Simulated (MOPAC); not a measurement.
# C2H5NSi (SMILES C[SiH]1C=N1), step by step, part 2 of 4

MOPAC 23.2.5. The steps go on from the part before.

## Step 4: Energy and one-electron properties at PM7 (run 3)

Contents of job.mop:

```
PL 1SCF BONDS ENPART PM7 AUX(PRECISION=6) T=10M THREADS=1
job C2H5NSi
C[SiH]1C=N1
C      0.000000 1     0.000000 1     0.000000 1
Si     1.826958 1     0.000000 1     0.000000 1
C      2.799465 1     1.568725 1     0.000000 1
N      2.740333 1     1.088809 1     1.162334 1
H     -0.415752 1    -0.795285 1     0.652024 1
H     -0.405514 1     0.961615 1     0.373453 1
H     -0.429397 1    -0.165016 1    -1.007486 1
H      2.411682 1    -1.252036 1    -0.427503 1
H      3.175904 1     2.384380 1    -0.590242 1
```

Launch:

```
$ mopac job.mop
```

job.out:

```text
MOPAC v23.2.5
PM7 CALCULATION RESULTS

 *  PM7        - The PM7 Hamiltonian to be used
 *  1SCF       - DO 1 SCF AND THEN STOP
 *  THREADS=1  - MULTI-THREADING NOT USED
 *  AUX        - OUTPUT AUXILIARY INFORMATION
 *  ENPART     - ENERGY TO BE PARTITIONED INTO COMPONENTS
 *  BONDS      - FINAL BOND-ORDER MATRIX TO BE PRINTED
 *  PL         - MONITOR CONVERGENCE IN DENSITY MATRIX
PL 1SCF BONDS ENPART PM7 AUX(PRECISION=6) T=10M THREADS=1
 job C2H5NSi
 C[SiH]1C=N1
   ATOM   CHEMICAL          X               Y               Z
  NUMBER   SYMBOL      (ANGSTROMS)     (ANGSTROMS)     (ANGSTROMS)

     1       C          0.00000000  *   0.00000000  *   0.00000000  *
     2      Si          1.82695800  *   0.00000000  *   0.00000000  *
     3       C          2.79946500  *   1.56872500  *   0.00000000  *
     4       N          2.74033300  *   1.08880900  *   1.16233400  *
     5       H         -0.41575200  *  -0.79528500  *   0.65202400  *
     6       H         -0.40551400  *   0.96161500  *   0.37345300  *
     7       H         -0.42939700  *  -0.16501600  *  -1.00748600  *
     8       H          2.41168200  *  -1.25203600  *  -0.42750300  *
     9       H          3.17590400  *   2.38438000  *  -0.59024200  *

          CARTESIAN COORDINATES

    NO.       ATOM           X           Y           Z

     1         C          0.0000      0.0000      0.0000
     2        Si          1.8270      0.0000      0.0000
     3         C          2.7995      1.5687      0.0000
     4         N          2.7403      1.0888      1.1623
     5         H         -0.4158     -0.7953      0.6520
     6         H         -0.4055      0.9616      0.3735
     7         H         -0.4294     -0.1650     -1.0075
     8         H          2.4117     -1.2520     -0.4275
     9         H          3.1759      2.3844     -0.5902

           Empirical Formula: C2 H5 N Si  =     9 atoms

      MOLECULAR POINT GROUP   :   C1

      RHF CALCULATION, NO. OF DOUBLY OCCUPIED LEVELS = 11

 ITERATION   1 PLS= 0.100E+01 0.000E+00 ENERGY     3887.042695 DELTAE 3787.0426947
 ITERATION   2 PLS= 0.120E+01 0.000E+00 ENERGY       37.795593 DELTAE-3849.2471020
 ITERATION   3 PLS= 0.554E-01 0.000E+00 ENERGY       24.967540 DELTAE  -12.8280524
 ITERATION   4 PLS= 0.348E-01 0.000E+00 ENERGY       13.669119 DELTAE  -11.2984210
 ITERATION   5 PLS= 0.313E-01 0.000E+00 ENERGY       16.540381 DELTAE    2.8712613
 ITERATION   6 PLS= 0.203E-01 0.000E+00 ENERGY       16.158056 DELTAE   -0.3823248
 ITERATION   7 PLS= 0.126E-01 0.000E+00 ENERGY       15.556184 DELTAE   -0.6018721
 ITERATION   8 PLS= 0.194E-02 0.000E+00 ENERGY       15.939923 DELTAE    0.3837397
 ITERATION   9 PLS= 0.713E-03 0.000E+00 ENERGY       15.938853 DELTAE   -0.0010699
 ITERATION  10 PLS= 0.343E-03 0.000E+00 ENERGY       15.938031 DELTAE   -0.0008221
 ITERATION  11 PLS= 0.863E-04 0.000E+00 ENERGY       15.938437 DELTAE    0.0004061

 -------------------------------------------------------------------------------
 PL 1SCF BONDS ENPART PM7 AUX(PRECISION=6) T=10M THREADS=1
 job C2H5NSi
 C[SiH]1C=N1

     1SCF WAS SPECIFIED, SO BFGS WAS NOT USED
     SCF FIELD WAS ACHIEVED

                              PM7 CALCULATION

          FINAL HEAT OF FORMATION =         15.93843 KCAL/MOL =      66.68640 KJ/MOL

          COSMO AREA              =        113.26 SQUARE ANGSTROMS
          COSMO VOLUME            =        102.54 CUBIC ANGSTROMS

          IONIZATION POTENTIAL    =          9.605047 EV
          HOMO LUMO ENERGIES (EV) =         -9.605 -0.162
          NO. OF FILLED LEVELS    =         11
          MOLECULAR WEIGHT        =         71.1537         POINT GROUP:  C1

          MOLECULAR DIMENSIONS (Angstroms)

            Atom       Atom       Distance
            H     9    H     5     4.95515
            H     8    H     6     3.57801
            N     4    H     7     3.06034

          SCF CALCULATIONS        =          1

          WALL-CLOCK TIME         =      0.020 SECONDS
          COMPUTATION TIME        =      0.008 SECONDS

   ATOM   CHEMICAL          X               Y               Z
  NUMBER   SYMBOL      (ANGSTROMS)     (ANGSTROMS)     (ANGSTROMS)

     1       C          0.00000000  *   0.00000000  *   0.00000000  *
     2      Si          1.82695800  *   0.00000000  *   0.00000000  *
     3       C          2.79946500  *   1.56872500  *   0.00000000  *
     4       N          2.74033300  *   1.08880900  *   1.16233400  *
     5       H         -0.41575200  *  -0.79528500  *   0.65202400  *
     6       H         -0.40551400  *   0.96161500  *   0.37345300  *
     7       H         -0.42939700  *  -0.16501600  *  -1.00748600  *
     8       H          2.41168200  *  -1.25203600  *  -0.42750300  *
     9       H          3.17590400  *   2.38438000  *  -0.59024200  *

                             CARTESIAN COORDINATES

   1    C        0.000000000     0.000000000     0.000000000
   2   Si        1.826958000     0.000000000     0.000000000
   3    C        2.799465000     1.568725000     0.000000000
   4    N        2.740333000     1.088809000     1.162334000
   5    H       -0.415752000    -0.795285000     0.652024000
   6    H       -0.405514000     0.961615000     0.373453000
   7    H       -0.429397000    -0.165016000    -1.007486000
   8    H        2.411682000    -1.252036000    -0.427503000
   9    H        3.175904000     2.384380000    -0.590242000

           Empirical Formula: C2 H5 N Si  =     9 atoms

      MOLECULAR POINT GROUP   :   C1

                  EIGENVALUES
 -36.86188 -25.16079 -21.53895 -16.42998 -14.97520 -14.67805 -13.94868 -13.80769
 -13.23159 -11.84522  -9.60505  -0.16232  -0.03080   1.29480   2.35430   4.01342
   4.72628   5.63662   5.66563   6.85577   7.29275  20.83783  21.05159  21.38252
  21.85263  22.04001

              NET ATOMIC CHARGES AND DIPOLE CONTRIBUTIONS

  ATOM NO.   TYPE          CHARGE      No. of ELECS.   s-Pop       p-Pop       d-Pop
    1          C          -0.582238        4.5822     1.03948     3.54276
    2         Si           0.009721        3.9903     0.73847     3.03490     0.21691
    3          C          -0.004873        4.0049     1.13665     2.86822
    4          N          -0.223963        5.2240     1.78850     3.43546
    5          H           0.176194        0.8238     0.82381
    6          H           0.169221        0.8308     0.83078
    7          H           0.172551        0.8274     0.82745
    8          H           0.068593        0.9314     0.93141
    9          H           0.214796        0.7852     0.78520
 DIPOLE           X         Y         Z       TOTAL
 POINT-CHG.     0.106     0.811    -1.980     2.142
 HYBRID        -0.525     0.643     0.142     0.842
 SUM           -0.419     1.454    -1.838     2.381

          ATOMIC ORBITAL ELECTRON POPULATIONS

     Atom    s        px        py        pz      x^2-y^2     xz        z^2       yz        xy
    1  C   1.03948   1.19090   1.17469   1.17717
    2 Si   0.73847   0.87740   0.95194   1.20557   0.06234   0.03817   0.02971   0.02934   0.05735
    3  C   1.13665   0.90304   0.98236   0.98282
    4  N   1.78850   1.09684   1.15165   1.18697
    5  H   0.82381
    6  H   0.83078
    7  H   0.82745
    8  H   0.93141
    9  H   0.78520

          BONDING CONTRIBUTION OF EACH M.O.

  1.4773  2.1249  1.5498  1.8873  1.9103  1.5492  1.8901  2.0434  1.9652  1.8865
  1.4534 -2.2586 -1.8982 -1.5649 -1.9025 -1.9670 -1.8707 -1.9356 -1.9338 -1.8597
 -1.6813 -0.0607 -0.1328 -0.1780 -0.2361 -0.2574

            (VALENCIES)   BOND ORDERS

     1  C     (3.900)     2 Si 1.048     7  H 0.941     5  H 0.939     6  H 0.938     4  N 0.013     3  C 0.012

     2 Si     (3.999)     1  C 1.048     8  H 0.974     4  N 0.971     3  C 0.912     9  H 0.029     6  H 0.026
                          5  H 0.020     7  H 0.019

     3  C     (3.913)     4  N 2.061     9  H 0.917     2 Si 0.912     1  C 0.012

     4  N     (3.065)     3  C 2.061     2 Si 0.971     1  C 0.013

     5  H     (0.969)     1  C 0.939     2 Si 0.020

     6  H     (0.971)     1  C 0.938     2 Si 0.026

     7  H     (0.970)     1  C 0.941     2 Si 0.019

     8  H     (0.995)     2 Si 0.974

     9  H     (0.954)     3  C 0.917     2 Si 0.029

            For more detail of energy partitioning, add keyword 'LARGE'

                    Total contribution from hydrogen bonds:         0.000 disp.:   -0.330 Tot:    -0.330 kcal/mol

***  SUMMARY OF ENERGY PARTITION  ***
 ---------------------------------------
     ONE-CENTER TERMS

 ELECTRON-NUCLEAR  (ONE-ELECTRON)         -839.6707 EV
 ELECTRON-ELECTRON (TWO-ELECTRON)          355.3340 EV

 TOTAL OF ONE-CENTER TERMS                -484.3367 EV
 ---------------------------------------
     TWO-CENTER TERMS

 RESONANCE ENERGY                         -118.2986 EV
 EXCHANGE ENERGY                           -48.0849 EV

 EXCHANGE + RESONANCE ENERGY:             -166.3835 EV

 ELECTRON-ELECTRON REPULSION              1110.2543 EV
 ELECTRON-NUCLEAR ATTRACTION             -2261.2037 EV
 NUCLEAR-NUCLEAR REPULSION                1201.2570 EV

 TOTAL ELECTROSTATIC INTERACTION            50.3077 EV

 GRAND TOTAL OF TWO-CENTER TERMS          -116.0758 EV
 ---------------------------------------
 ETOT (EONE + ETWO)                       -600.4125 EV

 *                    *
 * JOB ENDED NORMALLY *
 *                    *

 TOTAL JOB TIME:             0.03 SECONDS

 == MOPAC DONE ==
```

It took 0.04 s on 1 thread of Arm Neoverse V2, shared host.

Atomic charges (e):

```tsv
atom	program's own
C1	-0.582
Si2	+0.010
C3	-0.005
N4	-0.224
H5	+0.176
H6	+0.169
H7	+0.173
H8	+0.069
H9	+0.215
```

(Continued in part 3 of 4.)
